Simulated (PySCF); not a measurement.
# CH7Ge2NSi: core binding energies at several levels of theory, part 2 of 3

PySCF 2.14.0. Atoms count from 0. Earlier steps stand in the parts before.

## Step 6: Core-electron binding energies: PBE, X2C

The job: settings as JSON, then the geometry in Å.

```
{"job": {"kind": "xps", "xc": "PBE"}, "charge": 0, "multiplicity": 1}
N      0.189207     3.206515    -0.715929
C      0.127154     2.177996    -0.182077
Ge     0.021341     0.429658     0.634442
Si     1.988133    -0.732635    -0.050809
Ge    -2.039971    -0.555665    -0.184527
H     -0.015091     0.689937     2.150247
H      1.965487    -2.096900     0.556904
H      3.207157     0.002671     0.394658
H      1.968134    -0.845691    -1.538739
H     -2.200429    -1.952549     0.440520
H     -1.941170    -0.682871    -1.712758
H     -3.235124     0.329334     0.199733
```

Level: delta-SCF UKS PBE, pcX-2 on the ionised atom, pcseg-1 elsewhere, spin-free X2C.

Output:

```text
ground state, core basis on atom 0 (N), 166 functions
  cycle   1  E = -4574.19844144  |g| = 4.28e-01
  cycle   2  E = -4573.88432364  |g| = 1.18e+00
  cycle   3  E = -4574.23181180  |g| = 2.36e-01
  cycle   4  E = -4574.24371398  |g| = 5.73e-02
  cycle   5  E = -4574.24475251  |g| = 1.13e-02
  cycle   6  E = -4574.24480429  |g| = 3.28e-03
  cycle   7  E = -4574.24480927  |g| = 6.44e-04
  cycle   8  E = -4574.24481485  |g| = 1.86e-04
  E(ground) = -4574.25175488 Eh
hole in N 1s of atom 0
  cycle   1  E = -4558.69690705  |g| = 1.86e+00
  cycle   2  E = -4554.78769663  |g| = 2.91e+00
  cycle   3  E = -4558.80687124  |g| = 8.81e-01
  cycle   4  E = -4559.02971294  |g| = 9.23e-01
  cycle   5  E = -4559.36653886  |g| = 3.09e-01
  cycle   6  E = -4559.40472844  |g| = 8.08e-02
  cycle   7  E = -4559.40877560  |g| = 1.91e-02
  cycle   8  E = -4559.40907265  |g| = 3.82e-03
  cycle   9  E = -4559.40908576  |g| = 1.30e-03
  cycle  10  E = -4559.40908750  |g| = 4.74e-04
  E(ion) = -4559.41599789 Eh   <S^2> = 0.7735   hole on atom = 1.000   binding energy = 403.702 eV
ground state, core basis on atom 1 (C), 166 functions
  cycle   1  E = -4574.23734595  |g| = 8.64e-02
  cycle   2  E = -4574.23099332  |g| = 1.77e-01
  cycle   3  E = -4574.23705816  |g| = 6.07e-02
  cycle   4  E = -4574.23786603  |g| = 6.69e-03
  cycle   5  E = -4574.23788027  |g| = 4.77e-04
  E(ground) = -4574.24460455 Eh
hole in C 1s of atom 1
  cycle   1  E = -4563.00373107  |g| = 1.52e+00
  cycle   2  E = -4557.20489296  |g| = 2.89e+00
  cycle   3  E = -4559.31992591  |g| = 1.73e+00
  cycle   4  E = -4562.87924579  |g| = 1.22e+00
  cycle   5  E = -4563.29045427  |g| = 5.99e-01
  cycle   6  E = -4563.53122383  |g| = 2.59e-01
  cycle   7  E = -4563.55703761  |g| = 9.92e-02
  cycle   8  E = -4563.56429166  |g| = 2.70e-02
  cycle   9  E = -4563.56483653  |g| = 6.66e-03
  cycle  10  E = -4563.56486211  |g| = 2.30e-03
  cycle  11  E = -4563.56487050  |g| = 9.37e-04
  cycle  12  E = -4563.56487001  |g| = 4.30e-04
  E(ion) = -4563.57165836 Eh   <S^2> = 0.7764   hole on atom = 1.000   binding energy = 290.426 eV
ground state, core basis on atom 3 (Si), 177 functions
  cycle   1  E = -4574.29562103  |g| = 2.66e-01
  cycle   2  E = -4574.29496960  |g| = 6.83e-02
  cycle   3  E = -4574.28819339  |g| = 1.85e-01
  cycle   4  E = -4574.29572655  |g| = 2.39e-02
  cycle   5  E = -4574.29583855  |g| = 3.80e-03
  cycle   6  E = -4574.29583964  |g| = 4.30e-04
  E(ground) = -4574.30287555 Eh
hole in Si 1s of atom 3
  cycle   1  E = -4505.44860457  |g| = 4.42e+00
  cycle   2  E = -4502.96498116  |g| = 3.15e+00
  cycle   3  E = -4495.97447661  |g| = 2.84e+00
  cycle   4  E = -4499.56027145  |g| = 2.24e+00
  cycle   5  E = -4506.36802114  |g| = 5.28e-01
  cycle   6  E = -4506.18677955  |g| = 8.52e-01
  cycle   7  E = -4506.50850470  |g| = 2.89e-01
  cycle   8  E = -4506.54415960  |g| = 1.06e-01
  cycle   9  E = -4506.55217303  |g| = 2.98e-02
  cycle  10  E = -4506.55265696  |g| = 7.94e-03
  cycle  11  E = -4506.55268911  |g| = 2.42e-03
  cycle  12  E = -4506.55269443  |g| = 4.76e-04
  E(ion) = -4506.55978517 Eh   <S^2> = 0.7516   hole on atom = 1.000   binding energy = 1843.383 eV
hole in Si 2p of atom 3
  cycle   1  E = -4570.03387201  |g| = 1.23e+00
  cycle   2  E = -4569.31263096  |g| = 1.51e+00
  cycle   3  E = -4570.16559728  |g| = 6.15e-01
  cycle   4  E = -4570.26677112  |g| = 4.98e-01
  cycle   5  E = -4570.35800442  |g| = 1.96e-01
  cycle   6  E = -4570.38024034  |g| = 2.61e-02
  cycle   7  E = -4570.38067814  |g| = 7.75e-03
  cycle   8  E = -4570.38071612  |g| = 2.88e-03
  cycle   9  E = -4570.38071980  |g| = 4.06e-04
  E(ion) = -4570.38781138 Eh   <S^2> = 0.7524   hole on atom = 1.002   binding energy = 106.534 eV
  2p3/2 = 106.299 eV   2p1/2 = 106.923 eV
```

It took 30 s on 1 thread of Arm Neoverse N1, shared host; peak memory 0.58 GiB.

Binding energies by hole, beside the orbital energy of the ground state; the difference holds orbital relaxation and, for a density functional, its self-interaction error:

```
       hole  stands for                environment  ΔSCF (eV; 2p as the shell's mean)  −ε (eV)   ⟨S²⟩
  N1s on N0          N0           nitrile nitrogen                             403.70    380.6  0.774
  C1s on C1          C1             nitrile carbon                             290.43    269.8  0.776
Si1s on Si3         Si3  silicon bonded to Ge, 3 H                            1843.38   1784.1  0.752
Si2p on Si3         Si3  silicon bonded to Ge, 3 H                             106.51     94.7  0.752
```

With the spin-orbit splitting: Si3 2p3/2 106.30, 2p1/2 106.92 eV. The table gives each 2p level as the mean over the whole 2p shell (two parts 2p3/2, one part 2p1/2), which differs a little from the single hole in the log.

## Step 7: Core holes by ΔSCF: HF, X2C

Settings changed since step 6:

```diff
@@ -1,2 +1,2 @@
-{"job": {"kind": "xps", "xc": "PBE"}, "charge": 0, "multiplicity": 1}
+{"job": {"kind": "xps", "xc": "HF"}, "charge": 0, "multiplicity": 1}
 N      0.189207     3.206515    -0.715929
```

Level: delta-SCF UKS HF, pcX-2 on the ionised atom, pcseg-1 elsewhere, spin-free X2C.

Output:

```text
ground state, core basis on atom 0 (N), 166 functions
  cycle   1  E = -4570.44576620  |g| = 5.05e-01
  cycle   2  E = -4570.50513957  |g| = 4.34e-01
  cycle   3  E = -4570.54581994  |g| = 7.07e-02
  cycle   4  E = -4570.54837408  |g| = 1.75e-02
  cycle   5  E = -4570.54853185  |g| = 4.40e-03
  cycle   6  E = -4570.54854221  |g| = 1.62e-03
  cycle   7  E = -4570.54854316  |g| = 3.73e-04
  E(ground) = -4570.54854316 Eh
hole in N 1s of atom 0
  cycle   1  E = -4554.96607980  |g| = 1.82e+00
  cycle   2  E = -4555.23127679  |g| = 1.24e+00
  cycle   3  E = -4555.65929628  |g| = 2.15e-01
  cycle   4  E = -4555.67724883  |g| = 5.91e-02
  cycle   5  E = -4555.67958395  |g| = 2.68e-02
  cycle   6  E = -4555.68152204  |g| = 2.09e-02
  cycle   7  E = -4555.68368341  |g| = 1.52e-02
  cycle   8  E = -4555.68525884  |g| = 6.67e-03
  cycle   9  E = -4555.68532858  |g| = 1.11e-03
  cycle  10  E = -4555.68533135  |g| = 4.11e-04
  E(ion) = -4555.68533135 Eh   <S^2> = 0.9693   hole on atom = 1.000   binding energy = 404.449 eV
ground state, core basis on atom 1 (C), 166 functions
  cycle   1  E = -4570.54317243  |g| = 3.42e-02
  cycle   2  E = -4570.54327667  |g| = 2.00e-02
  cycle   3  E = -4570.54335373  |g| = 6.79e-03
  cycle   4  E = -4570.54336377  |g| = 3.03e-04
  E(ground) = -4570.54336377 Eh
hole in C 1s of atom 1
  cycle   1  E = -4559.28142655  |g| = 1.49e+00
  cycle   2  E = -4559.46608982  |g| = 1.02e+00
  cycle   3  E = -4559.79120378  |g| = 3.08e-01
  cycle   4  E = -4559.82790218  |g| = 6.02e-02
  cycle   5  E = -4559.83067304  |g| = 2.88e-02
  cycle   6  E = -4559.83298617  |g| = 2.77e-02
  cycle   7  E = -4559.83520047  |g| = 2.75e-02
  cycle   8  E = -4559.84023328  |g| = 2.57e-02
  cycle   9  E = -4559.81611892  |g| = 1.17e-01
  cycle  10  E = -4559.84740264  |g| = 1.26e-02
  cycle  11  E = -4559.84847440  |g| = 6.16e-03
  cycle  12  E = -4559.84854428  |g| = 3.67e-03
  cycle  13  E = -4559.84859505  |g| = 1.10e-03
  cycle  14  E = -4559.84860124  |g| = 1.17e-04
  E(ion) = -4559.84860124 Eh   <S^2> = 1.3426   hole on atom = 1.000   binding energy = 291.019 eV
ground state, core basis on atom 3 (Si), 177 functions
  cycle   1  E = -4570.59989935  |g| = 7.27e-02
  cycle   2  E = -4570.60008145  |g| = 9.30e-03
  cycle   3  E = -4570.60009160  |g| = 6.55e-03
  cycle   4  E = -4570.60010108  |g| = 1.36e-03
  cycle   5  E = -4570.60010165  |g| = 3.13e-04
  E(ground) = -4570.60010165 Eh
hole in Si 1s of atom 3
  cycle   1  E = -4501.63284533  |g| = 4.32e+00
  cycle   2  E = -4502.59143534  |g| = 1.02e+00
  cycle   3  E = -4502.69806227  |g| = 8.59e-02
  cycle   4  E = -4502.70017665  |g| = 2.54e-02
  cycle   5  E = -4502.70045530  |g| = 1.09e-02
  cycle   6  E = -4502.70053352  |g| = 3.79e-03
  cycle   7  E = -4502.70055893  |g| = 1.92e-03
  cycle   8  E = -4502.70057087  |g| = 8.94e-04
  cycle   9  E = -4502.70057379  |g| = 3.62e-04
  E(ion) = -4502.70057379 Eh   <S^2> = 0.7554   hole on atom = 1.000   binding energy = 1847.640 eV
hole in Si 2p of atom 3
  cycle   1  E = -4566.34397321  |g| = 1.20e+00
  cycle   2  E = -4566.64468082  |g| = 4.08e-01
  cycle   3  E = -4566.67729259  |g| = 3.39e-02
  cycle   4  E = -4566.67795588  |g| = 2.30e-02
  cycle   5  E = -4566.67825103  |g| = 8.59e-03
  cycle   6  E = -4566.67835929  |g| = 4.28e-03
  cycle   7  E = -4566.67840941  |g| = 1.96e-03
  cycle   8  E = -4566.67842327  |g| = 8.38e-04
  cycle   9  E = -4566.67842556  |g| = 4.78e-04
  E(ion) = -4566.67842556 Eh   <S^2> = 0.7653   hole on atom = 1.002   binding energy = 106.714 eV
  2p3/2 = 106.507 eV   2p1/2 = 107.101 eV
```

It took 60 s on 1 thread of Arm Neoverse N1, shared host; peak memory 0.74 GiB.

The holes in one table. −ε is the ground-state orbital energy:

```
       hole  stands for                environment  ΔSCF (eV; 2p as the shell's mean)  −ε (eV)   ⟨S²⟩
  N1s on N0          N0           nitrile nitrogen                  404.45 (doubtful)    424.0  0.969
  C1s on C1          C1             nitrile carbon                  291.02 (doubtful)    306.5  1.343
Si1s on Si3         Si3  silicon bonded to Ge, 3 H                            1847.64   1876.7  0.755
Si2p on Si3         Si3  silicon bonded to Ge, 3 H                             106.70    115.8  0.765
```

Doubtful: the ion did not converge, its hole moved, or its ⟨S²⟩ is well above 0.75.

With the spin-orbit splitting: Si3 2p3/2 106.51, 2p1/2 107.10 eV. The table gives each 2p level as the mean over the whole 2p shell (two parts 2p3/2, one part 2p1/2), which differs a little from the single hole in the log.

## Step 8: Core-electron binding energies: SCAN, X2C

Settings changed since step 7:

```diff
@@ -1,2 +1,2 @@
-{"job": {"kind": "xps", "xc": "HF"}, "charge": 0, "multiplicity": 1}
+{"job": {"kind": "xps", "basis": "pcX-1"}, "charge": 0, "multiplicity": 1}
 N      0.189207     3.206515    -0.715929
```

With the program's defaults for keys left out, this is: delta-SCF UKS SCAN, pcX-1 on the ionised atom, pcseg-1 elsewhere, spin-free X2C.

Output:

```text
ground state, core basis on atom 0 (N), 145 functions
  cycle   1  E = -4574.94748733  |g| = 3.84e-01
  cycle   2  E = -4574.75039685  |g| = 9.60e-01
  cycle   3  E = -4574.97774405  |g| = 1.89e-01
  cycle   4  E = -4574.98574245  |g| = 3.91e-02
  cycle   5  E = -4574.98621758  |g| = 8.25e-03
  cycle   6  E = -4574.98624487  |g| = 2.46e-03
  cycle   7  E = -4574.98624851  |g| = 7.13e-04
  cycle   8  E = -4574.98625015  |g| = 1.86e-04
  E(ground) = -4575.28114232 Eh
hole in N 1s of atom 0
  cycle   1  E = -4559.40466849  |g| = 1.84e+00
  cycle   2  E = -4556.23155384  |g| = 2.67e+00
  cycle   3  E = -4559.62094482  |g| = 8.01e-01
  cycle   4  E = -4559.88917667  |g| = 7.02e-01
  cycle   5  E = -4560.07957309  |g| = 2.92e-01
  cycle   6  E = -4560.11318819  |g| = 5.74e-02
  cycle   7  E = -4560.11562100  |g| = 1.44e-02
  cycle   8  E = -4560.11587037  |g| = 7.23e-03
  cycle   9  E = -4560.11595844  |g| = 4.70e-03
  cycle  10  E = -4560.11599571  |g| = 1.94e-03
  cycle  11  E = -4560.11600007  |g| = 4.94e-04
  E(ion) = -4560.41145719 Eh   <S^2> = 0.8126   hole on atom = 1.000   binding energy = 404.625 eV
ground state, core basis on atom 1 (C), 145 functions
  cycle   1  E = -4574.98193816  |g| = 7.68e-02
  cycle   2  E = -4574.97055464  |g| = 2.35e-01
  cycle   3  E = -4574.98315224  |g| = 1.07e-02
  cycle   4  E = -4574.98318254  |g| = 4.54e-03
  cycle   5  E = -4574.98318296  |g| = 7.55e-04
  cycle   6  E = -4574.98318765  |g| = 1.92e-04
  E(ground) = -4575.28115710 Eh
hole in C 1s of atom 1
  cycle   1  E = -4563.71494052  |g| = 1.50e+00
  cycle   2  E = -4558.69469695  |g| = 2.66e+00
  cycle   3  E = -4561.38918355  |g| = 1.78e+00
  cycle   4  E = -4564.04192134  |g| = 7.11e-01
  cycle   5  E = -4564.17973156  |g| = 4.65e-01
  cycle   6  E = -4564.27313329  |g| = 5.99e-02
  cycle   7  E = -4564.27579380  |g| = 2.06e-02
  cycle   8  E = -4564.27622091  |g| = 1.00e-02
  cycle   9  E = -4564.27637775  |g| = 5.62e-03
  cycle  10  E = -4564.27644125  |g| = 3.85e-03
  cycle  11  E = -4564.27650771  |g| = 1.17e-03
  cycle  12  E = -4564.27651078  |g| = 4.31e-04
  E(ion) = -4564.57351213 Eh   <S^2> = 0.8206   hole on atom = 1.000   binding energy = 291.370 eV
ground state, core basis on atom 3 (Si), 157 functions
  cycle   1  E = -4575.08007472  |g| = 1.87e-01
  cycle   2  E = -4575.07582727  |g| = 1.47e-01
  cycle   3  E = -4575.07009927  |g| = 2.14e-01
  cycle   4  E = -4575.08072679  |g| = 1.57e-02
  cycle   5  E = -4575.08079094  |g| = 4.71e-03
  cycle   6  E = -4575.08080037  |g| = 3.83e-04
  E(ground) = -4575.33512497 Eh
hole in Si 1s of atom 3
  cycle   1  E = -4506.13237164  |g| = 4.35e+00
  cycle   2  E = -4506.16995648  |g| = 2.11e+00
  cycle   3  E = -4506.65456148  |g| = 9.04e-01
  cycle   4  E = -4506.96417305  |g| = 6.78e-01
  cycle   5  E = -4507.13323896  |g| = 3.66e-01
  cycle   6  E = -4507.20356704  |g| = 4.19e-02
  cycle   7  E = -4507.20471080  |g| = 1.67e-02
  cycle   8  E = -4507.20490238  |g| = 4.32e-03
  cycle   9  E = -4507.20490969  |g| = 1.80e-03
  cycle  10  E = -4507.20491331  |g| = 2.53e-04
  E(ion) = -4507.46770230 Eh   <S^2> = 0.7525   hole on atom = 1.000   binding energy = 1846.767 eV
hole in Si 2p of atom 3
  cycle   1  E = -4570.78673476  |g| = 1.23e+00
  cycle   2  E = -4570.58452767  |g| = 1.11e+00
  cycle   3  E = -4571.03136497  |g| = 3.89e-01
  cycle   4  E = -4571.07501957  |g| = 3.20e-01
  cycle   5  E = -4571.11764659  |g| = 1.00e-01
  cycle   6  E = -4571.12367051  |g| = 1.34e-02
  cycle   7  E = -4571.12378283  |g| = 3.79e-03
  cycle   8  E = -4571.12379205  |g| = 1.49e-03
  cycle   9  E = -4571.12379369  |g| = 3.06e-04
  E(ion) = -4571.39011228 Eh   <S^2> = 0.7528   hole on atom = 1.002   binding energy = 107.349 eV
  2p3/2 = 107.126 eV   2p1/2 = 107.746 eV
```

Wall time 36 s (1 thread of Arm Neoverse N1, shared host); peak memory 0.47 GiB.

The holes in one table. −ε is the ground-state orbital energy:

```
       hole  stands for                environment  ΔSCF (eV; 2p as the shell's mean)  −ε (eV)   ⟨S²⟩
  N1s on N0          N0           nitrile nitrogen                             404.62    385.8  0.813
  C1s on C1          C1             nitrile carbon                             291.37    274.2  0.821
Si1s on Si3         Si3  silicon bonded to Ge, 3 H                            1846.77   1794.0  0.752
Si2p on Si3         Si3  silicon bonded to Ge, 3 H                             107.33     96.9  0.753
```

With the spin-orbit splitting: Si3 2p3/2 107.13, 2p1/2 107.75 eV. The table gives each 2p level as the mean over the whole 2p shell (two parts 2p3/2, one part 2p1/2), which differs a little from the single hole in the log.

## Step 9: Core-electron binding energies: SCAN, X2C

Settings changed since step 8:

```diff
@@ -1,2 +1,2 @@
-{"job": {"kind": "xps", "basis": "pcX-1"}, "charge": 0, "multiplicity": 1}
+{"job": {"kind": "xps", "basis": "def2-TZVP"}, "charge": 0, "multiplicity": 1}
 N      0.189207     3.206515    -0.715929
```

Level: delta-SCF UKS SCAN, def2-TZVP on the ionised atom, pcseg-1 elsewhere, spin-free X2C.

Output:

```text
ground state, core basis on atom 0 (N), 152 functions
  cycle   1  E = -4574.97406072  |g| = 4.04e-01
  cycle   2  E = -4574.75359980  |g| = 1.01e+00
  cycle   3  E = -4575.00656524  |g| = 2.02e-01
  cycle   4  E = -4575.01583023  |g| = 3.95e-02
  cycle   5  E = -4575.01633160  |g| = 8.70e-03
  cycle   6  E = -4575.01635808  |g| = 1.97e-03
  cycle   7  E = -4575.01636469  |g| = 6.44e-04
  cycle   8  E = -4575.01636845  |g| = 1.98e-04
  E(ground) = -4575.31192716 Eh
hole in N 1s of atom 0
  cycle   1  E = -4559.42979361  |g| = 1.79e+00
  cycle   2  E = -4556.22717291  |g| = 2.50e+00
  cycle   3  E = -4559.57151541  |g| = 8.46e-01
  cycle   4  E = -4559.95190161  |g| = 6.29e-01
  cycle   5  E = -4560.07701244  |g| = 3.40e-01
  cycle   6  E = -4560.12381649  |g| = 5.69e-02
  cycle   7  E = -4560.12644095  |g| = 1.59e-02
  cycle   8  E = -4560.12675050  |g| = 8.26e-03
  cycle   9  E = -4560.12685629  |g| = 5.41e-03
  cycle  10  E = -4560.12690930  |g| = 2.64e-03
  cycle  11  E = -4560.12692016  |g| = 5.95e-04
  cycle  12  E = -4560.12691880  |g| = 2.94e-04
  E(ion) = -4560.42261928 Eh   <S^2> = 0.8127   hole on atom = 1.000   binding energy = 405.159 eV
ground state, core basis on atom 1 (C), 152 functions
  cycle   1  E = -4575.00830947  |g| = 2.67e-02
  cycle   2  E = -4575.00712521  |g| = 7.67e-02
  cycle   3  E = -4575.00845217  |g| = 6.98e-03
  cycle   4  E = -4575.00846364  |g| = 1.58e-03
  cycle   5  E = -4575.00846883  |g| = 2.13e-04
  E(ground) = -4575.30692143 Eh
hole in C 1s of atom 1
  cycle   1  E = -4563.73849873  |g| = 1.46e+00
  cycle   2  E = -4558.79740213  |g| = 2.49e+00
  cycle   3  E = -4560.19570796  |g| = 1.83e+00
  cycle   4  E = -4563.98831624  |g| = 7.98e-01
  cycle   5  E = -4564.21336287  |g| = 3.80e-01
  cycle   6  E = -4564.28242648  |g| = 6.54e-02
  cycle   7  E = -4564.28548968  |g| = 2.31e-02
  cycle   8  E = -4564.28598607  |g| = 1.05e-02
  cycle   9  E = -4564.28611490  |g| = 5.58e-03
  cycle  10  E = -4564.28616722  |g| = 3.29e-03
  cycle  11  E = -4564.28622168  |g| = 1.49e-03
  cycle  12  E = -4564.28622155  |g| = 5.60e-04
  cycle  13  E = -4564.28622118  |g| = 2.08e-04
  E(ion) = -4564.58330953 Eh   <S^2> = 0.8137   hole on atom = 1.000   binding energy = 291.804 eV
ground state, core basis on atom 3 (Si), 154 functions
  cycle   1  E = -4575.02608624  |g| = 4.78e-02
  cycle   2  E = -4575.02493652  |g| = 7.85e-02
  cycle   3  E = -4575.02593484  |g| = 4.07e-02
  cycle   4  E = -4575.02630585  |g| = 1.96e-03
  cycle   5  E = -4575.02630918  |g| = 5.66e-04
  cycle   6  E = -4575.02630444  |g| = 1.39e-04
  E(ground) = -4575.28147753 Eh
hole in Si 1s of atom 3
  cycle   1  E = -4506.05740918  |g| = 2.95e+00
  cycle   2  E = -4505.77756806  |g| = 1.84e+00
  cycle   3  E = -4506.38228627  |g| = 9.26e-01
  cycle   4  E = -4506.85034539  |g| = 5.68e-01
  cycle   5  E = -4506.92927196  |g| = 3.85e-01
  cycle   6  E = -4507.00865320  |g| = 3.13e-02
  cycle   7  E = -4507.00928797  |g| = 1.30e-02
  cycle   8  E = -4507.00940883  |g| = 3.52e-03
  cycle   9  E = -4507.00941465  |g| = 1.42e-03
  cycle  10  E = -4507.00941735  |g| = 3.17e-04
  E(ion) = -4507.27273787 Eh   <S^2> = 0.7524   hole on atom = 1.000   binding energy = 1850.612 eV
hole in Si 2p of atom 3
  cycle   1  E = -4570.72973032  |g| = 1.18e+00
  cycle   2  E = -4570.42659099  |g| = 1.10e+00
  cycle   3  E = -4570.93730332  |g| = 4.42e-01
  cycle   4  E = -4571.00732176  |g| = 3.37e-01
  cycle   5  E = -4571.05352855  |g| = 1.18e-01
  cycle   6  E = -4571.06154059  |g| = 1.65e-02
  cycle   7  E = -4571.06172739  |g| = 3.96e-03
  cycle   8  E = -4571.06173601  |g| = 1.65e-03
  cycle   9  E = -4571.06173741  |g| = 3.12e-04
  E(ion) = -4571.33000396 Eh   <S^2> = 0.7526   hole on atom = 1.003   binding energy = 107.525 eV
  2p3/2 = 107.308 eV   2p1/2 = 107.919 eV
```

Run time: 41 s. Hardware: 1 thread of Arm Neoverse N1, shared host; peak memory 0.47 GiB.

Binding energies by hole, beside the orbital energy of the ground state; the difference holds orbital relaxation and, for a density functional, its self-interaction error:

```
       hole  stands for                environment  ΔSCF (eV; 2p as the shell's mean)  −ε (eV)   ⟨S²⟩
  N1s on N0          N0           nitrile nitrogen                             405.16    385.9  0.813
  C1s on C1          C1             nitrile carbon                             291.80    274.3  0.814
Si1s on Si3         Si3  silicon bonded to Ge, 3 H                            1850.61   1795.0  0.752
Si2p on Si3         Si3  silicon bonded to Ge, 3 H                             107.51     96.9  0.753
```

With the spin-orbit splitting: Si3 2p3/2 107.31, 2p1/2 107.92 eV. The table gives each 2p level as the mean over the whole 2p shell (two parts 2p3/2, one part 2p1/2), which differs a little from the single hole in the log.

(Continued in part 3 of 3.)
